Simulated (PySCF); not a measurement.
# Changing the system itself: AlBr⁺

Aim: change spin, charge, geometry, field or solvent of AlBr⁺, one at a time, and compare with the base run.

Program: PySCF 2.14.0. Level of theory: each script names its method and basis. These are calculated values, not measurements.

## Step 1: The system as given

AlBr⁺: 2 atoms, charge 1, spin multiplicity 2.

Bond lengths: Al1–Br2 2.410 Å.

## Step 2: Base script

Input file input.py:

```python
from pyscf import gto, scf, mp

mol = gto.M(
    atom='Al 0 0 0; Br 0 0 2.41',
    basis='cc-pvdz',
    charge=1,
    spin=1,
    verbose=4,
)
mf = scf.UHF(mol)
mf.kernel()
mp.MP2(mf, frozen=14).kernel()
mf.dip_moment()
print('orbital energies (hartree):', [e[max(0, n-3):n+3].round(4) for e, n in zip(mf.mo_energy, mol.nelec)])
```

Run with:

```sh
> python input.py
```

Its log is not repeated here.

Base result: E(SCF) = -2814.058453 Eh, 12 cycles, E(MP2) − E(SCF) = -0.14906 Eh, ⟨S²⟩ = 0.780.

The bond length is a typed value, not an optimised one. The dipole of an ion depends on the origin.

## Step 3: Bond 2.482 Å

Variant 1 changes bond length: 2.41 Å → 2.482 Å.

input.py: that of step 2 with these lines changed.

```diff
@@ -3,3 +3,3 @@
 mol = gto.M(
-    atom='Al 0 0 0; Br 0 0 2.41',
+    atom='Al 0 0 0; Br 0 0 2.482',
     basis='cc-pvdz',
```

Run with:

```sh
> python input.py
```

What it wrote:

```text
PySCF version 2.14.0

[INPUT] verbose = 4
[INPUT] num. atoms = 2
[INPUT] num. electrons = 47
[INPUT] charge = 1
[INPUT] spin (= nelec alpha-beta = 2S) = 1
[INPUT] symmetry False subgroup None
[INPUT] Mole.unit = angstrom
[INPUT] Symbol           X                Y                Z      unit          X                Y                Z       unit  Magmom
[INPUT]  1 Al     0.000000000000   0.000000000000   0.000000000000 AA    0.000000000000   0.000000000000   0.000000000000 Bohr   0.0
[INPUT]  2 Br     0.000000000000   0.000000000000   2.482000000000 AA    0.000000000000   0.000000000000   4.690300241170 Bohr   0.0

nuclear repulsion = 97.0087151364222
number of shells = 11
number of NR pGTOs = 118
number of NR cGTOs = 45
basis = cc-pvdz
ecp = {}

******** <class 'pyscf.scf.uhf.UHF'> ********
method = UHF
initial guess = minao
damping factor = 0
level_shift factor = 0
DIIS = <class 'pyscf.scf.diis.CDIIS'>
diis_start_cycle = 1
diis_space = 8
diis_damp = 0
SCF conv_tol = 1e-09
SCF conv_tol_grad = None
SCF max_cycles = 50
direct_scf = True
direct_scf_tol = 1e-13
number electrons alpha = 24  beta = 23
Set gradient conv threshold to 3.16228e-05
init E= -2813.14732478648
[... the frontier-level lines of each cycle are left out ...]

cycle= 1 E= -2813.9918973788  delta_E= -0.845  |g|= 0.207  |ddm|= 0.773
cycle= 2 E= -2814.04139003127  delta_E= -0.0495  |g|= 0.107  |ddm|= 0.514
cycle= 3 E= -2814.05056673049  delta_E= -0.00918  |g|= 0.0301  |ddm|= 0.117
cycle= 4 E= -2814.05265476176  delta_E= -0.00209  |g|= 0.0125  |ddm|= 0.0762
cycle= 5 E= -2814.0531098451  delta_E= -0.000455  |g|= 0.00419  |ddm|= 0.0368
cycle= 6 E= -2814.05316594439  delta_E= -5.61e-05  |g|= 0.0013  |ddm|= 0.0152
cycle= 7 E= -2814.05317159208  delta_E= -5.65e-06  |g|= 0.000703  |ddm|= 0.00448
cycle= 8 E= -2814.05317435315  delta_E= -2.76e-06  |g|= 0.000391  |ddm|= 0.00315
cycle= 9 E= -2814.05317555538  delta_E= -1.2e-06  |g|= 0.000139  |ddm|= 0.00273
cycle= 10 E= -2814.05317569025  delta_E= -1.35e-07  |g|= 5.22e-05  |ddm|= 0.000911
cycle= 11 E= -2814.05317570549  delta_E= -1.52e-08  |g|= 8.95e-06  |ddm|= 0.000358
cycle= 12 E= -2814.0531757057  delta_E= -2.11e-10  |g|= 1.98e-06  |ddm|= 3.93e-05
Extra cycle  E= -2814.05317570571  delta_E= -6.37e-12  |g|= 8.69e-07  |ddm|= 3.5e-06
converged SCF energy = -2814.05317570571  <S^2> = 0.79637076  2S+1 = 2.0458453

******** <class 'pyscf.mp.ump2.UMP2'> ********
nocc = (np.int64(10), np.int64(9)), nmo = (31, 31)
frozen orbitals 14
E(UMP2) = -2814.2009064469  E_corr = -0.147730741194783
E(SCS-UMP2) = -2814.19488866322  E_corr = -0.141712957515136
E_corr(same-spin) = -0.0410353060599278
E_corr(oppo-spin) = -0.106695435134855

WARN: System has nonzero charge 1; the dipole moment is origin-dependent.
Location of origin: [0. 0. 0.]

Dipole moment(X, Y, Z, Debye):  0.00000, -0.00000, -0.20920
orbital energies (hartree): [array([-0.6313, -0.6277, -0.6277, -0.2051, -0.2051, -0.1226]), array([-0.6797, -0.6182, -0.6182, -0.2891, -0.174 , -0.174 ])]
```

It took 0.79 s on 1 thread, shared host.

Result: E(SCF) = -2814.053176 Eh (+0.1436 eV from the base), 12 cycles, E(MP2) − E(SCF) = -0.14773 Eh, ⟨S²⟩ = 0.796.

## Step 4: Bond 2.338 Å

Variant 2 changes bond length: 2.41 Å → 2.338 Å.

input.py: that of step 2 with these lines changed.

```diff
@@ -3,3 +3,3 @@
 mol = gto.M(
-    atom='Al 0 0 0; Br 0 0 2.41',
+    atom='Al 0 0 0; Br 0 0 2.338',
     basis='cc-pvdz',
```

Run with:

```sh
> python input.py
```

What it wrote:

```text
[... 11 set-up lines left out, the same as in an earlier log ...]
[INPUT]  2 Br     0.000000000000   0.000000000000   2.338000000000 AA    0.000000000000   0.000000000000   4.418179679233 Bohr   0.0
[... 1 set-up line left out, the same as in an earlier log ...]
nuclear repulsion = 102.983588951497
[... 22 set-up lines left out, the same as in an earlier log ...]
init E= -2813.23937471189
[... the frontier-level lines of each cycle are left out ...]

cycle= 1 E= -2814.0066765868  delta_E= -0.767  |g|= 0.204  |ddm|= 0.804
cycle= 2 E= -2814.05315206595  delta_E= -0.0465  |g|= 0.0965  |ddm|= 0.507
cycle= 3 E= -2814.06102881775  delta_E= -0.00788  |g|= 0.0282  |ddm|= 0.112
cycle= 4 E= -2814.06279426876  delta_E= -0.00177  |g|= 0.0107  |ddm|= 0.0752
cycle= 5 E= -2814.06313861567  delta_E= -0.000344  |g|= 0.00398  |ddm|= 0.0313
cycle= 6 E= -2814.06319434389  delta_E= -5.57e-05  |g|= 0.00177  |ddm|= 0.012
cycle= 7 E= -2814.06320830523  delta_E= -1.4e-05  |g|= 0.000975  |ddm|= 0.00592
cycle= 8 E= -2814.06321388887  delta_E= -5.58e-06  |g|= 0.000336  |ddm|= 0.00548
cycle= 9 E= -2814.06321453308  delta_E= -6.44e-07  |g|= 0.000107  |ddm|= 0.00219
cycle= 10 E= -2814.06321458824  delta_E= -5.52e-08  |g|= 4.12e-05  |ddm|= 0.000496
cycle= 11 E= -2814.06321459539  delta_E= -7.15e-09  |g|= 6.3e-06  |ddm|= 0.000184
cycle= 12 E= -2814.06321459547  delta_E= -8.14e-11  |g|= 1.66e-06  |ddm|= 2.25e-05
Extra cycle  E= -2814.06321459548  delta_E= -3.64e-12  |g|= 7.23e-07  |ddm|= 2.81e-06
converged SCF energy = -2814.06321459548  <S^2> = 0.76846196  2S+1 = 2.0183775

******** <class 'pyscf.mp.ump2.UMP2'> ********
nocc = (np.int64(10), np.int64(9)), nmo = (31, 31)
frozen orbitals 14
E(UMP2) = -2814.21285768934  E_corr = -0.149643093862494
E(SCS-UMP2) = -2814.20588556701  E_corr = -0.142670971535959
E_corr(same-spin) = -0.0425777781911929
E_corr(oppo-spin) = -0.107065315671301

WARN: System has nonzero charge 1; the dipole moment is origin-dependent.
Location of origin: [0. 0. 0.]

Dipole moment(X, Y, Z, Debye): -0.00000,  0.00000, -0.25884
orbital energies (hartree): [array([-0.6337, -0.6337, -0.6304, -0.2052, -0.2052, -0.108 ]), array([-0.7023, -0.6284, -0.6284, -0.2829, -0.1662, -0.1662])]
```

Run time: 0.78 s. Hardware: 1 thread, shared host.

Result: E(SCF) = -2814.063215 Eh (-0.1296 eV from the base), 12 cycles, E(MP2) − E(SCF) = -0.14964 Eh, ⟨S²⟩ = 0.768.

## Step 5: PCM, ε = 20.5

Variant 3 changes solvent: none (gas phase) → PCM, ε = 20.5; step after the SCF: mp2 → analyze.

Input file input.py:

```python
from pyscf import gto, scf, solvent

mol = gto.M(
    atom='Al 0 0 0; Br 0 0 2.41',
    basis='cc-pvdz',
    charge=1,
    spin=1,
    verbose=4,
)
mf = scf.UHF(mol)
mf = solvent.PCM(mf)
mf.with_solvent.eps = 20.5
mf.kernel()
mf.analyze()
print('orbital energies (hartree):', [e[max(0, n-3):n+3].round(4) for e, n in zip(mf.mo_energy, mol.nelec)])
```

Run with:

```sh
> python input.py
```

What it wrote:

```text
[... 11 set-up lines left out, the same as in an earlier log ...]
[INPUT]  2 Br     0.000000000000   0.000000000000   2.410000000000 AA    0.000000000000   0.000000000000   4.554239960202 Bohr   0.0
[... 1 set-up line left out, the same as in an earlier log ...]
nuclear repulsion = 99.9069008168465
[... 6 set-up lines left out, the same as in an earlier log ...]
******** <class 'pyscf.solvent._attach_solvent.PCMUHF'> ********
method = PCMUHF
[... 13 set-up lines left out, the same as in an earlier log ...]
******** <class 'pyscf.solvent.pcm.PCM'> (In testing) ********
[... 1 set-up line left out, the same as in an earlier log ...]
WARN: PCM is an experimental feature. It is still in testing.
Features and APIs may be changed in the future.
[... 1 set-up line left out, the same as in an earlier log ...]
lebedev_order = 29 (302 grids per sphere)
eps = 20.5
frozen = False
[... 1 set-up line left out, the same as in an earlier log ...]
PCM E_diel = -0.000488828358560001
Solvent Energy = -0.000488828358560001
init E= -2813.190724654
[... the frontier-level lines of each cycle are left out ...]

PCM E_diel = -0.14830432557669
Solvent Energy = -0.14830432557669
cycle= 1 E= -2814.14602708145  delta_E= -0.955  |g|= 0.151  |ddm|= 0.789
PCM E_diel = -0.130109879181687
Solvent Energy = -0.130109879181687
cycle= 2 E= -2814.17555415851  delta_E= -0.0295  |g|= 0.0538  |ddm|=  0.4
PCM E_diel = -0.131796815307747
Solvent Energy = -0.131796815307747
cycle= 3 E= -2814.17950701535  delta_E= -0.00395  |g|= 0.0234  |ddm|= 0.104
PCM E_diel = -0.131137787804073
Solvent Energy = -0.131137787804073
cycle= 4 E= -2814.18098970306  delta_E= -0.00148  |g|= 0.00905  |ddm|= 0.0755
PCM E_diel = -0.131207987543465
Solvent Energy = -0.131207987543465
cycle= 5 E= -2814.1812821674  delta_E= -0.000292  |g|= 0.00393  |ddm|= 0.0296
PCM E_diel = -0.131328177776719
Solvent Energy = -0.131328177776719
cycle= 6 E= -2814.18134185051  delta_E= -5.97e-05  |g|= 0.00196  |ddm|= 0.0133
PCM E_diel = -0.131417593997793
Solvent Energy = -0.131417593997793
cycle= 7 E= -2814.18135944523  delta_E= -1.76e-05  |g|= 0.000894  |ddm|= 0.00808
PCM E_diel = -0.131510093562891
Solvent Energy = -0.131510093562891
cycle= 8 E= -2814.18136365668  delta_E= -4.21e-06  |g|= 0.000289  |ddm|= 0.00488
PCM E_diel = -0.131565585817614
Solvent Energy = -0.131565585817614
cycle= 9 E= -2814.18136409704  delta_E= -4.4e-07  |g|= 7.77e-05  |ddm|= 0.00177
PCM E_diel = -0.131582188439703
Solvent Energy = -0.131582188439703
cycle= 10 E= -2814.18136412286  delta_E= -2.58e-08  |g|= 2e-05  |ddm|= 0.000385
PCM E_diel = -0.131585023573005
Solvent Energy = -0.131585023573005
cycle= 11 E= -2814.18136412415  delta_E= -1.29e-09  |g|= 3.94e-06  |ddm|= 7.76e-05
PCM E_diel = -0.131585044516289
Solvent Energy = -0.131585044516289
cycle= 12 E= -2814.18136412419  delta_E= -3.91e-11  |g|= 9.56e-07  |ddm|= 1.07e-05
PCM E_diel = -0.131584973909899
Solvent Energy = -0.131584973909899
Extra cycle  E= -2814.18136412419  delta_E= 1.82e-12  |g|= 5.03e-07  |ddm|= 1.72e-06
converged SCF energy = -2814.18136412419  <S^2> = 0.76323819  2S+1 = 2.0131947
**** SCF Summaries ****
Total Energy =                       -2814.181364124186985
Nuclear Repulsion Energy =              99.906900816846473
One-electron Energy =                -4107.601166220827508
Two-electron Energy =                 1193.644486253704144
Two-electron Coulomb Energy =         1301.180806135964986
DFT Exchange-Correlation Energy =     -107.536319882260841
**** MO energy ****
                             alpha | beta                alpha | beta
MO #1   energy= -490.104175755261  | -490.102974274503  occ= 1 | 1
MO #2   energy= -65.2393819195065  | -65.2386463390826  occ= 1 | 1
MO #3   energy= -58.6715298422653  | -58.6649031602014  occ= 1 | 1
MO #4   energy= -58.5973567824214  | -58.5945628940757  occ= 1 | 1
MO #5   energy= -58.59500040223    | -58.5945628940756  occ= 1 | 1
MO #6   energy= -58.59500040223    | -58.5940831238027  occ= 1 | 1
MO #7   energy= -9.88630289420178  | -9.88389205897688  occ= 1 | 1
MO #8   energy= -7.50012113848223  | -7.49229419714587  occ= 1 | 1
MO #9   energy= -7.49054706230129  | -7.48973897789333  occ= 1 | 1
MO #10  energy= -7.49054706230123  | -7.48973897789329  occ= 1 | 1
MO #11  energy= -5.06926745604198  | -5.05485542460554  occ= 1 | 1
MO #12  energy= -3.37744477487828  | -3.3711316574019   occ= 1 | 1
MO #13  energy= -3.37659629967718  | -3.37113165740189  occ= 1 | 1
MO #14  energy= -3.37659629967716  | -3.36782658341529  occ= 1 | 1
MO #15  energy= -3.23371235549405  | -3.23069608516822  occ= 1 | 1
MO #16  energy= -3.23067958116563  | -3.22822316225206  occ= 1 | 1
MO #17  energy= -3.23067958116562  | -3.22822316225206  occ= 1 | 1
MO #18  energy= -3.2227711010284   | -3.22241853805634  occ= 1 | 1
MO #19  energy= -3.22277107468618  | -3.22241851169683  occ= 1 | 1
MO #20  energy= -1.0348850495842   | -1.01049246267733  occ= 1 | 1
MO #21  energy= -0.568584619387071 | -0.514116913099705 occ= 1 | 1
MO #22  energy= -0.453791500622038 | -0.449068895701342 occ= 1 | 1
MO #23  energy= -0.453791500622035 | -0.449068895701336 occ= 1 | 1
MO #24  energy= -0.426822105696985 | -0.0789889679045839 occ= 1 | 0
MO #25  energy= -0.000532472374714866 | 0.0408088512013811 occ= 0 | 0
MO #26  energy= -0.000532472374710874 | 0.0408088512013835 occ= 0 | 0
MO #27  energy= 0.0794652946506293 | 0.1168910805029    occ= 0 | 0
MO #28  energy= 0.233192839281509  | 0.246721831393762  occ= 0 | 0
MO #29  energy= 0.279389897624261  | 0.312352673220618  occ= 0 | 0
MO #30  energy= 0.299796882991278  | 0.312352673220635  occ= 0 | 0
MO #31  energy= 0.299796882991302  | 0.333170584964956  occ= 0 | 0
MO #32  energy= 0.349293753620954  | 0.380214329685245  occ= 0 | 0
MO #33  energy= 0.34929375362096   | 0.380217853600446  occ= 0 | 0
MO #34  energy= 0.357604190368451  | 0.389175394454168  occ= 0 | 0
MO #35  energy= 0.357607706121131  | 0.389175394454175  occ= 0 | 0
MO #36  energy= 0.432622387544086  | 0.459867308533146  occ= 0 | 0
MO #37  energy= 0.715226360128806  | 0.723200751656526  occ= 0 | 0
MO #38  energy= 0.715226360128811  | 0.723200751656555  occ= 0 | 0
MO #39  energy= 0.744649826838671  | 0.757428706463289  occ= 0 | 0
MO #40  energy= 0.755338950255095  | 0.757430898821765  occ= 0 | 0
MO #41  energy= 0.755341150744062  | 0.762312732381127  occ= 0 | 0
MO #42  energy= 0.784306985947575  | 0.804474981302238  occ= 0 | 0
MO #43  energy= 0.866352956691189  | 0.881838679826393  occ= 0 | 0
MO #44  energy= 0.866352956691192  | 0.88183867982641   occ= 0 | 0
MO #45  energy= 1.17983996272084   | 1.19147418995589   occ= 0 | 0

To work with the spin densities directly, `use mulliken_meta_spin()` only printing them here.

 ** Mulliken spin pop alpha/beta on meta-lowdin orthogonal AOs **
 ** Mulliken Spin Density (per AO)  **
spin_pop of  0 Al 1s        0.00001
spin_pop of  0 Al 2s        0.00052
spin_pop of  0 Al 3s        0.61140
spin_pop of  0 Al 4s        0.00473
spin_pop of  0 Al 2px       0.00000
spin_pop of  0 Al 2py       0.00000
spin_pop of  0 Al 2pz       0.00000
spin_pop of  0 Al 3px       0.00247
spin_pop of  0 Al 3py       0.00247
spin_pop of  0 Al 3pz       0.17363
spin_pop of  0 Al 4px       0.00007
spin_pop of  0 Al 4py       0.00007
spin_pop of  0 Al 4pz       0.00372
spin_pop of  0 Al 3dxy      0.00000
spin_pop of  0 Al 3dyz     -0.00042
spin_pop of  0 Al 3dz^2    -0.00094
spin_pop of  0 Al 3dxz     -0.00042
spin_pop of  0 Al 3dx2-y2    0.00000
spin_pop of  1 Br 1s        0.00000
spin_pop of  1 Br 2s       -0.00000
spin_pop of  1 Br 3s        0.00002
spin_pop of  1 Br 4s       -0.00169
spin_pop of  1 Br 5s       -0.00016
spin_pop of  1 Br 2px       0.00000
spin_pop of  1 Br 2py       0.00000
spin_pop of  1 Br 2pz       0.00000
spin_pop of  1 Br 3px      -0.00000
spin_pop of  1 Br 3py      -0.00000
spin_pop of  1 Br 3pz       0.00003
spin_pop of  1 Br 4px      -0.00221
spin_pop of  1 Br 4py      -0.00221
spin_pop of  1 Br 4pz       0.20970
spin_pop of  1 Br 5px      -0.00008
spin_pop of  1 Br 5py      -0.00008
spin_pop of  1 Br 5pz       0.00037
spin_pop of  1 Br 3dxy      0.00000
spin_pop of  1 Br 3dyz      0.00001
spin_pop of  1 Br 3dz^2     0.00001
spin_pop of  1 Br 3dxz      0.00001
spin_pop of  1 Br 3dx2-y2    0.00000
spin_pop of  1 Br 4dxy     -0.00000
spin_pop of  1 Br 4dyz      0.00017
spin_pop of  1 Br 4dz^2    -0.00137
spin_pop of  1 Br 4dxz      0.00017
spin_pop of  1 Br 4dx2-y2   -0.00000
 ** Mulliken Spin Density (per atom)  **
spin density of  0 Al =      0.79732
spin density of  1 Br =      0.20268
 ** Mulliken pop alpha/beta on meta-lowdin orthogonal AOs **
 ** Mulliken pop       alpha | beta **
pop of  0 Al 1s        1.00000 | 0.99998
pop of  0 Al 2s        0.99993 | 0.99941
pop of  0 Al 3s        0.89608 | 0.28468
pop of  0 Al 4s        0.00741 | 0.00267
pop of  0 Al 2px       1.00000 | 1.00000
pop of  0 Al 2py       1.00000 | 1.00000
pop of  0 Al 2pz       1.00000 | 1.00000
pop of  0 Al 3px       0.03878 | 0.03632
pop of  0 Al 3py       0.03878 | 0.03632
pop of  0 Al 3pz       0.28421 | 0.11058
pop of  0 Al 4px       0.00017 | 0.00010
pop of  0 Al 4py       0.00017 | 0.00010
pop of  0 Al 4pz       0.00988 | 0.00616
pop of  0 Al 3dxy      0.00000 | 0.00000
pop of  0 Al 3dyz      0.00213 | 0.00255
pop of  0 Al 3dz^2     0.00368 | 0.00462
pop of  0 Al 3dxz      0.00213 | 0.00255
pop of  0 Al 3dx2-y2    0.00000 | 0.00000
pop of  1 Br 1s        1.00000 | 1.00000
pop of  1 Br 2s        0.99997 | 0.99997
pop of  1 Br 3s        0.99966 | 0.99964
pop of  1 Br 4s        0.94979 | 0.95148
pop of  1 Br 5s        0.00041 | 0.00056
pop of  1 Br 2px       1.00000 | 1.00000
pop of  1 Br 2py       1.00000 | 1.00000
pop of  1 Br 2pz       1.00000 | 1.00000
pop of  1 Br 3px       0.99998 | 0.99998
pop of  1 Br 3py       0.99998 | 0.99998
pop of  1 Br 3pz       0.99997 | 0.99994
pop of  1 Br 4px       0.95792 | 0.96013
pop of  1 Br 4py       0.95792 | 0.96013
pop of  1 Br 4pz       0.84517 | 0.63547
pop of  1 Br 5px       0.00008 | 0.00015
pop of  1 Br 5py       0.00008 | 0.00015
pop of  1 Br 5pz       0.00046 | 0.00009
pop of  1 Br 3dxy      0.99999 | 0.99999
pop of  1 Br 3dyz      0.99999 | 0.99999
pop of  1 Br 3dz^2     0.99999 | 0.99998
pop of  1 Br 3dxz      0.99999 | 0.99999
pop of  1 Br 3dx2-y2    0.99999 | 0.99999
pop of  1 Br 4dxy      0.00001 | 0.00001
pop of  1 Br 4dyz      0.00096 | 0.00078
pop of  1 Br 4dz^2     0.00340 | 0.00477
pop of  1 Br 4dxz      0.00096 | 0.00078
pop of  1 Br 4dx2-y2    0.00001 | 0.00001
In total            24.00000 | 23.00000
 ** Mulliken atomic charges   ( Nelec_alpha | Nelec_beta ) **
charge of  0Al =      1.23065  (     6.28334      5.48602 )
charge of  1Br =     -0.23065  (    17.71666     17.51398 )

WARN: System has nonzero charge 1; the dipole moment is origin-dependent.
Location of origin: [0. 0. 0.]

Dipole moment(X, Y, Z, Debye): -0.00000, -0.00000, -2.74637
orbital energies (hartree): [array([-0.4538, -0.4538, -0.4268, -0.0005, -0.0005,  0.0795]), array([-0.5141, -0.4491, -0.4491, -0.079 ,  0.0408,  0.0408])]
```

Run time: 2.3 s. Hardware: 1 thread, shared host.

This run: E(SCF) = -2814.181364 Eh (-3.3446 eV from the base), 12 cycles, ⟨S²⟩ = 0.763.

## Step 6: Charge +3

Variant 4 changes charge: 1 → 3.

input.py: that of step 2 with these lines changed.

```diff
@@ -5,3 +5,3 @@
     basis='cc-pvdz',
-    charge=1,
+    charge=3,
     spin=1,
```

Run with:

```sh
> python input.py
```

What it wrote:

```text
[... 4 set-up lines left out, the same as in an earlier log ...]
[INPUT] num. electrons = 45
[INPUT] charge = 3
[... 28 set-up lines left out, the same as in an earlier log ...]
number electrons alpha = 23  beta = 22
[... 1 set-up line left out, the same as in an earlier log ...]
init E= -2813.19023582564
[... the frontier-level lines of each cycle are left out ...]

cycle= 1 E= -2812.54164712388  delta_E= 0.649  |g|= 0.329  |ddm|= 1.02
cycle= 2 E= -2812.63300934525  delta_E= -0.0914  |g|= 0.0832  |ddm|= 0.532
cycle= 3 E= -2812.63697193994  delta_E= -0.00396  |g|= 0.0186  |ddm|= 0.0814
cycle= 4 E= -2812.63747093501  delta_E= -0.000499  |g|= 0.00659  |ddm|= 0.0338
cycle= 5 E= -2812.63759986225  delta_E= -0.000129  |g|= 0.00454  |ddm|= 0.0156
cycle= 6 E= -2812.63769172491  delta_E= -9.19e-05  |g|= 0.0039  |ddm|= 0.0137
cycle= 7 E= -2812.63784132695  delta_E= -0.00015  |g|= 0.00319  |ddm|= 0.0266
cycle= 8 E= -2812.63808864528  delta_E= -0.000247  |g|= 0.00112  |ddm|= 0.0747
cycle= 9 E= -2812.63810968887  delta_E= -2.1e-05  |g|= 0.000252  |ddm|= 0.0253
cycle= 10 E= -2812.63810991383  delta_E= -2.25e-07  |g|= 7.34e-05  |ddm|= 0.00145
cycle= 11 E= -2812.63810994928  delta_E= -3.54e-08  |g|= 2.48e-05  |ddm|= 0.00121
cycle= 12 E= -2812.63810995119  delta_E= -1.91e-09  |g|= 7.07e-06  |ddm|= 0.000311
cycle= 13 E= -2812.63810995158  delta_E= -3.88e-10  |g|= 1.46e-06  |ddm|= 0.000103
Extra cycle  E= -2812.63810995158  delta_E= -3.64e-12  |g|= 6.85e-07  |ddm|= 2.23e-06
converged SCF energy = -2812.63810995158  <S^2> = 0.81196234  2S+1 = 2.0610311

******** <class 'pyscf.mp.ump2.UMP2'> ********
nocc = (np.int64(9), np.int64(8)), nmo = (31, 31)
frozen orbitals 14
E(UMP2) = -2812.75305212888  E_corr = -0.11494217729708
E(SCS-UMP2) = -2812.75044898189  E_corr = -0.112339030308771
E_corr(same-spin) = -0.0295287489781441
E_corr(oppo-spin) = -0.0854134283189355

WARN: System has nonzero charge 3; the dipole moment is origin-dependent.
Location of origin: [0. 0. 0.]

Dipole moment(X, Y, Z, Debye):  0.00000,  0.00000,  9.90080
orbital energies (hartree): [array([-1.2694, -1.249 , -1.1809, -0.8279, -0.6471, -0.6406]), array([-1.6868, -1.2301, -1.1509, -0.8305, -0.7627, -0.6567])]
```

It took 0.78 s on 1 thread, shared host.

Result: E(SCF) = -2812.638110 Eh (+38.6495 eV from the base), 13 cycles, E(MP2) − E(SCF) = -0.11494 Eh, ⟨S²⟩ = 0.812.

## Step 7: Side by side

| run | E(SCF) (hartree) | from base (eV) | cycles | gap, α spin (eV) | after the SCF |
| --- | --- | --- | --- | --- | --- |
| base | -2814.058453 | 0 | 12 | 11.53 | MP2 correlation -4.056 eV, core frozen |
| bond 2.482 Å | -2814.053176 | +0.1436 | 12 | 11.50 | MP2 correlation -4.020 eV, core frozen |
| bond 2.338 Å | -2814.063215 | -0.1296 | 12 | 11.57 | MP2 correlation -4.072 eV, core frozen |
| PCM, ε = 20.5 | -2814.181364 | -3.3446 | 12 | 11.60 | n/a |
| charge +3 | -2812.638110 | +38.6495 | 13 | 9.61 | MP2 correlation -3.128 eV, core frozen |

**Reading.** Of the runs whose energies can be compared, “PCM, ε = 20.5” moves the SCF energy most (-3.345 eV). A continuum solvent with ε = 20.5 lowers the energy by 3.345 eV, a large gain because the system is charged.
